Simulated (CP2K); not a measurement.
# IPEA1-xTB run of C9H20 (2,3,3,4-tetramethylpentane)

Aim: the energy change on altering one bond length of C9H20 (2,3,3,4-tetramethylpentane) at IPEA1-xTB, from 2 runs. 

Program for the calculation: CP2K 2026.2.

2 further runs of the same task are left out: 2 that didn't finish.

### 1 The system as given

The species is C9H20 (29 atoms), meant as a singlet with charge 0. SMILES: `CC(C)C(C)(C)C(C)C`. Geometry: relaxed at GFN2-xTB. This is one conformer, not always the lowest.

Some bond lengths: C1–C2 1.531 Å, C2–C3 1.533 Å, C2–C4 1.558 Å, C4–C5 1.535 Å, C4–C6 1.534 Å, C4–C7 1.559 Å, C7–C8 1.530 Å, C7–C9 1.531 Å, C1–H10 1.086 Å, C1–H11 1.087 Å, C1–H12 1.088 Å, C2–H13 1.094 Å, C3–H14 1.088 Å, C3–H15 1.085 Å, C3–H16 1.087 Å, C5–H17 1.086 Å. Some angles: C1–C2–C3 107.7°, C1–C2–C4 113.9°, C3–C2–C4 113.9°, C2–C4–C5 110.7°, C2–C4–C6 108.7°, C2–C4–C7 110.1°, C5–C4–C6 108.0°, C5–C4–C7 108.7°, C6–C4–C7 110.7°, C4–C7–C8 113.8°.

### 2 Energy and forces at IPEA1-xTB

Input file molecule.pdb:

```
HETATM    1 C    MOL A   1      -0.991   0.124  -2.066  1.00  0.00           C
HETATM    2 C    MOL A   1      -0.608   0.908  -0.808  1.00  0.00           C
HETATM    3 C    MOL A   1      -1.763   1.862  -0.484  1.00  0.00           C
HETATM    4 C    MOL A   1      -0.179   0.008   0.389  1.00  0.00           C
HETATM    5 C    MOL A   1      -1.351  -0.864   0.860  1.00  0.00           C
HETATM    6 C    MOL A   1       0.240   0.910   1.557  1.00  0.00           C
HETATM    7 C    MOL A   1       0.997  -0.923  -0.036  1.00  0.00           C
HETATM    8 C    MOL A   1       2.212  -0.172  -0.585  1.00  0.00           C
HETATM    9 C    MOL A   1       1.486  -1.853   1.078  1.00  0.00           C
HETATM   10 H    MOL A   1      -0.159  -0.456  -2.454  1.00  0.00           H
HETATM   11 H    MOL A   1      -1.822  -0.548  -1.867  1.00  0.00           H
HETATM   12 H    MOL A   1      -1.300   0.818  -2.845  1.00  0.00           H
HETATM   13 H    MOL A   1       0.251   1.539  -1.053  1.00  0.00           H
HETATM   14 H    MOL A   1      -1.910   2.539  -1.323  1.00  0.00           H
HETATM   15 H    MOL A   1      -1.557   2.465   0.394  1.00  0.00           H
HETATM   16 H    MOL A   1      -2.694   1.323  -0.330  1.00  0.00           H
HETATM   17 H    MOL A   1      -2.247  -0.265   0.994  1.00  0.00           H
HETATM   18 H    MOL A   1      -1.566  -1.655   0.146  1.00  0.00           H
HETATM   19 H    MOL A   1      -1.123  -1.322   1.819  1.00  0.00           H
HETATM   20 H    MOL A   1       0.715   0.329   2.342  1.00  0.00           H
HETATM   21 H    MOL A   1      -0.628   1.393   1.995  1.00  0.00           H
HETATM   22 H    MOL A   1       0.932   1.682   1.231  1.00  0.00           H
HETATM   23 H    MOL A   1       0.615  -1.571  -0.831  1.00  0.00           H
HETATM   24 H    MOL A   1       2.614   0.512   0.158  1.00  0.00           H
HETATM   25 H    MOL A   1       1.974   0.390  -1.483  1.00  0.00           H
HETATM   26 H    MOL A   1       2.993  -0.885  -0.840  1.00  0.00           H
HETATM   27 H    MOL A   1       1.979  -1.300   1.873  1.00  0.00           H
HETATM   28 H    MOL A   1       2.213  -2.551   0.665  1.00  0.00           H
HETATM   29 H    MOL A   1       0.677  -2.437   1.505  1.00  0.00           H
END
```

Input file mol.inp:

```
&GLOBAL
    PROJECT mol
    RUN_TYPE ENERGY_FORCE
    PRINT_LEVEL MEDIUM
&END GLOBAL

&FORCE_EVAL
    METHOD QUICKSTEP
    &DFT
        &QS
            METHOD XTB
            EPS_DEFAULT 1.0E-10
            &XTB
                GFN_TYPE TBLITE
                &TBLITE
                    METHOD IPEA1
                &END TBLITE
                CHECK_ATOMIC_CHARGES F
            &END XTB
        &END QS
        &POISSON
            PERIODIC NONE
            POISSON_SOLVER ANALYTIC
        &END POISSON
        ! SCF settings
        &SCF
            SCF_GUESS ATOMIC
            EPS_SCF 1.0E-07
            MAX_SCF 150
            ADDED_MOS 4
            &DIAGONALIZATION
                ALGORITHM STANDARD
            &END DIAGONALIZATION
            &MIXING
                METHOD DIRECT_P_MIXING
                ALPHA 0.4
            &END MIXING
            &SMEAR ON
                METHOD FERMI_DIRAC
                ELECTRONIC_TEMPERATURE [K] 300
            &END SMEAR
        &END SCF
        &PRINT
            &MOMENTS
                PERIODIC F
                REFERENCE COM
                MAX_MOMENT 1
            &END MOMENTS
            &MO ON
                ENERGIES T
                OCCUPATION_NUMBERS T
                NDIGITS 6
                &EACH
                    QS_SCF 0
                &END EACH
                ADD_LAST NUMERIC
            &END MO
            &HIRSHFELD OFF
            &END HIRSHFELD
        &END PRINT
    &END DFT
    &SUBSYS
        ! box in angstrom
        &CELL
            ABC 21.7 21.1 21.2
            PERIODIC NONE
        &END CELL
        &TOPOLOGY
            COORD_FILE_NAME molecule.pdb
            COORD_FILE_FORMAT PDB
            CONN_FILE_FORMAT OFF
            &CENTER_COORDINATES
            &END CENTER_COORDINATES
        &END TOPOLOGY
    &END SUBSYS
    ! extra output
    &PRINT
        &FORCES ON
        &END FORCES
    &END PRINT
&END FORCE_EVAL
```

Started as:

```console
$ OMP_NUM_THREADS=1 cp2k.psmp -i mol.inp > mol.out 2>&1
```

The log of the run:

```text
CP2K| version string:                                       CP2K version 2026.2
[...]
 GLOBAL| Method name                                                        CP2K
[...]
 GLOBAL| Run type                                                   ENERGY_FORCE
[...]
                             - Atoms:                                         29
[...]
                             - Spherical basis functions:                     85
[...]
 Number of electrons:                                                         56
[...]
  *** SCF run converged in    12 steps ***
[...]
  Fermi energy:                                                -0.23891449322067
[...]
 TB_DIPOLE| Moment [Debye]          0.03586483      -0.00077555      -0.07827917
 TB_DIPOLE| Derivative [a.u.]       0.00000000       0.00000000       0.00000000
[...]
 ENERGY| Total FORCE_EVAL ( QS ) energy [hartree]            -33.124583152041708
 FORCES| Atomic forces [hartree/bohr]
 FORCES|   Atom     x               y               z               |f|
 FORCES|      1  7.46867680E-04  1.99689439E-04  3.66244030E-03   3.74314790E-03
 FORCES|      2  2.99042761E-04 -2.05983961E-04  4.29326123E-04   5.62296083E-04
 FORCES|      3  1.60286737E-03 -3.35661365E-03  3.48645228E-05   3.71984604E-03
 FORCES|      4  1.82436897E-03 -6.92625606E-04 -3.50458112E-03   4.01125183E-03
 FORCES|      5  9.73195099E-04  1.27712941E-03 -6.28971404E-04   1.72446318E-03
 FORCES|      6  6.03937467E-04 -1.49479180E-03 -9.97713364E-04   1.89593643E-03
 FORCES|      7 -1.94120463E-03  3.65926819E-04 -9.58591959E-04   2.19569497E-03
 FORCES|      8 -2.84605110E-03  8.14340981E-05  1.98929277E-03   3.47331601E-03
 FORCES|      9 -2.49761578E-04  1.99483889E-03 -1.00984386E-03   2.24978836E-03
 FORCES|     10  2.80343816E-03 -1.88764704E-03 -1.46691703E-04   3.38289747E-03
 FORCES|     11 -1.38786114E-03 -2.21059902E-03  5.13774111E-04   2.66023879E-03
 FORCES|     12 -5.65849222E-04  1.80000669E-03 -1.92617312E-03   2.69635908E-03
 FORCES|     13  2.01536397E-03  4.73447727E-04 -9.20156132E-04   2.26550921E-03
[...]
```

Wall time 0.34 s (1 thread of Arm Neoverse V1, shared host).

### 3 The distorted shape at the same level

Input file molecule.pdb:

```
HETATM    1 C    MOL A   1      -0.811   0.004  -2.092  1.00  0.00           C
HETATM    2 C    MOL A   1      -0.429   0.788  -0.835  1.00  0.00           C
HETATM    3 C    MOL A   1      -1.584   1.742  -0.511  1.00  0.00           C
HETATM    4 C    MOL A   1       0.000  -0.112   0.362  1.00  0.00           C
HETATM    5 C    MOL A   1      -1.172  -0.984   0.833  1.00  0.00           C
HETATM    6 C    MOL A   1       0.420   0.790   1.530  1.00  0.00           C
HETATM    7 C    MOL A   1       1.176  -1.042  -0.063  1.00  0.00           C
HETATM    8 C    MOL A   1       2.391  -0.291  -0.612  1.00  0.00           C
HETATM    9 C    MOL A   1       1.665  -1.973   1.051  1.00  0.00           C
HETATM   10 H    MOL A   1       0.020  -0.576  -2.481  1.00  0.00           H
HETATM   11 H    MOL A   1      -1.643  -0.668  -1.894  1.00  0.00           H
HETATM   12 H    MOL A   1      -1.121   0.698  -2.871  1.00  0.00           H
HETATM   13 H    MOL A   1       0.430   1.420  -1.080  1.00  0.00           H
HETATM   14 H    MOL A   1      -1.731   2.420  -1.350  1.00  0.00           H
HETATM   15 H    MOL A   1      -1.378   2.346   0.367  1.00  0.00           H
HETATM   16 H    MOL A   1      -2.515   1.204  -0.357  1.00  0.00           H
HETATM   17 H    MOL A   1      -2.247  -0.265   0.994  1.00  0.00           H
HETATM   18 H    MOL A   1      -1.387  -1.775   0.119  1.00  0.00           H
HETATM   19 H    MOL A   1      -0.944  -1.441   1.792  1.00  0.00           H
HETATM   20 H    MOL A   1       0.894   0.209   2.315  1.00  0.00           H
HETATM   21 H    MOL A   1      -0.449   1.273   1.969  1.00  0.00           H
HETATM   22 H    MOL A   1       1.112   1.562   1.204  1.00  0.00           H
HETATM   23 H    MOL A   1       0.794  -1.691  -0.858  1.00  0.00           H
HETATM   24 H    MOL A   1       2.793   0.392   0.131  1.00  0.00           H
HETATM   25 H    MOL A   1       2.153   0.271  -1.510  1.00  0.00           H
HETATM   26 H    MOL A   1       3.173  -1.005  -0.867  1.00  0.00           H
HETATM   27 H    MOL A   1       2.158  -1.419   1.846  1.00  0.00           H
HETATM   28 H    MOL A   1       2.392  -2.671   0.638  1.00  0.00           H
HETATM   29 H    MOL A   1       0.856  -2.556   1.479  1.00  0.00           H
END
```

Input file molecule.inp:

```
&FORCE_EVAL
  METHOD QUICKSTEP
  &DFT
    CHARGE 0
    MULTIPLICITY 1
    # Quickstep
    &QS
      METHOD XTB
      EPS_DEFAULT 1.0E-10
      &XTB
        GFN_TYPE TBLITE
        &TBLITE
          METHOD IPEA1
        &END
        CHECK_ATOMIC_CHARGES F
      &END
    &END
    # no periodic images
    &POISSON
      PERIODIC NONE
      POISSON_SOLVER ANALYTIC
    &END
    # SCF settings
    &SCF
      SCF_GUESS ATOMIC
      EPS_SCF 1.0E-07
      MAX_SCF 150
      ADDED_MOS 4
      &DIAGONALIZATION
        ALGORITHM STANDARD
      &END
      &MIXING
        METHOD DIRECT_P_MIXING
        ALPHA 0.4
      &END
      &SMEAR ON
        METHOD FERMI_DIRAC
        ELECTRONIC_TEMPERATURE [K] 300
      &END
    &END
    &PRINT
      &MOMENTS
        PERIODIC F
        REFERENCE COM
        MAX_MOMENT 1
      &END
      &MO ON
        ENERGIES T
        OCCUPATION_NUMBERS T
        NDIGITS 6
        &EACH
          QS_SCF 0
        &END
        ADD_LAST NUMERIC
      &END
      &HIRSHFELD OFF
      &END
    &END
  &END
  # atoms, cell and kinds
  &SUBSYS
    &CELL
      ABC [angstrom] 21.7 21.1 21.2
      PERIODIC NONE
    &END
    &TOPOLOGY
      COORD_FILE_NAME molecule.pdb
      COORD_FILE_FORMAT PDB
      CONN_FILE_FORMAT OFF
      &CENTER_COORDINATES
      &END
    &END
  &END
  # extra output
  &PRINT
    &FORCES ON
    &END
  &END
&END

&GLOBAL
  PROJECT_NAME molecule
  RUN_TYPE ENERGY_FORCE
  PRINT_LEVEL MEDIUM
&END
```

Started as:

```console
$ OMP_NUM_THREADS=1 cp2k.psmp molecule.inp > molecule.out
```

The log of the run:

```text
CP2K| version string:                                       CP2K version 2026.2
[...]
 GLOBAL| Method name                                                        CP2K
[...]
 GLOBAL| Run type                                                   ENERGY_FORCE
[...]
                             - Atoms:                                         29
[...]
                             - Spherical basis functions:                     85
[...]
 Number of electrons:                                                         56
[...]
  *** SCF run converged in    13 steps ***
[...]
  Fermi energy:                                                -0.23888942403181
[...]
 TB_DIPOLE| Moment [Debye]          0.15838317      -0.07958240      -0.09467689
 TB_DIPOLE| Derivative [a.u.]       0.00000000       0.00000000       0.00000000
[...]
 ENERGY| Total FORCE_EVAL ( QS ) energy [hartree]            -33.098717312353642
 FORCES| Atomic forces [hartree/bohr]
 FORCES|   Atom     x               y               z               |f|
 FORCES|      1 -3.50800198E-04  4.81254775E-05  2.92840221E-03   2.94973157E-03
 FORCES|      2  8.47560799E-04  6.96101018E-04  5.19145110E-04   1.21343627E-03
 FORCES|      3  2.04107322E-03 -1.93805476E-03 -4.00332205E-04   2.84293897E-03
 FORCES|      4 -4.60421875E-03  2.33336400E-03 -1.73907316E-03   5.44681497E-03
 FORCES|      5 -7.33286313E-02  5.28963537E-02  1.00302580E-02   9.09709760E-02
 FORCES|      6 -4.10784520E-04 -8.56815906E-04 -7.13211950E-04   1.18808615E-03
 FORCES|      7 -2.63002143E-03 -1.90621719E-03 -1.02045103E-03   3.40470220E-03
 FORCES|      8 -2.62299195E-03 -7.74507685E-04  1.62502251E-03   3.18129644E-03
 FORCES|      9 -1.36266817E-06  2.65429990E-03 -7.75305343E-04   2.76521395E-03
 FORCES|     10  3.11375217E-03 -2.02940196E-03 -1.75625670E-04   3.72085599E-03
 FORCES|     11 -9.74626105E-04 -1.96548126E-03  5.28486290E-04   2.25661481E-03
 FORCES|     12 -4.34411854E-04  1.67155175E-03 -1.80741124E-03   2.49990686E-03
 FORCES|     13  1.72146946E-03  6.32200828E-05 -7.21817470E-04   1.86774579E-03
[...]
```

Run time: 0.34 s. Hardware: 1 thread of Arm Neoverse V1, shared host.

### 4 What came out

Level: IPEA1-xTB.

```
                                                          quantity         value
                                         first shape: total energy  -33.12458 Eh
            first shape: dipole moment (from atomic charges alone)        0.09 D
                                          first shape: HOMO energy     -12.46 eV
                                          first shape: LUMO energy      -5.62 eV
                                        first shape: HOMO–LUMO gap       6.83 eV
                             first shape: largest force on an atom    0.206 eV/Å
                                     distorted shape: total energy  -33.09872 Eh
        distorted shape: dipole moment (from atomic charges alone)        0.20 D
                                      distorted shape: HOMO energy     -12.46 eV
                                      distorted shape: LUMO energy      -5.62 eV
                                    distorted shape: HOMO–LUMO gap       6.83 eV
                         distorted shape: largest force on an atom    5.590 eV/Å
energy change with the C5–H17 bond stretched from 1.086 to 1.303 Å      0.704 eV
```

In words: With the C5–H17 bond stretched from 1.086 to 1.303 Å the energy rises by 0.70 eV (16.2 kcal/mol). The first shape isn't relaxed at this level, so the change isn't measured from a minimum. The dipole (first shape) comes from point charges on the atoms alone, without atomic dipoles, so it is partial. The dipole (distorted shape) comes from point charges on the atoms alone, without atomic dipoles, so it is partial.
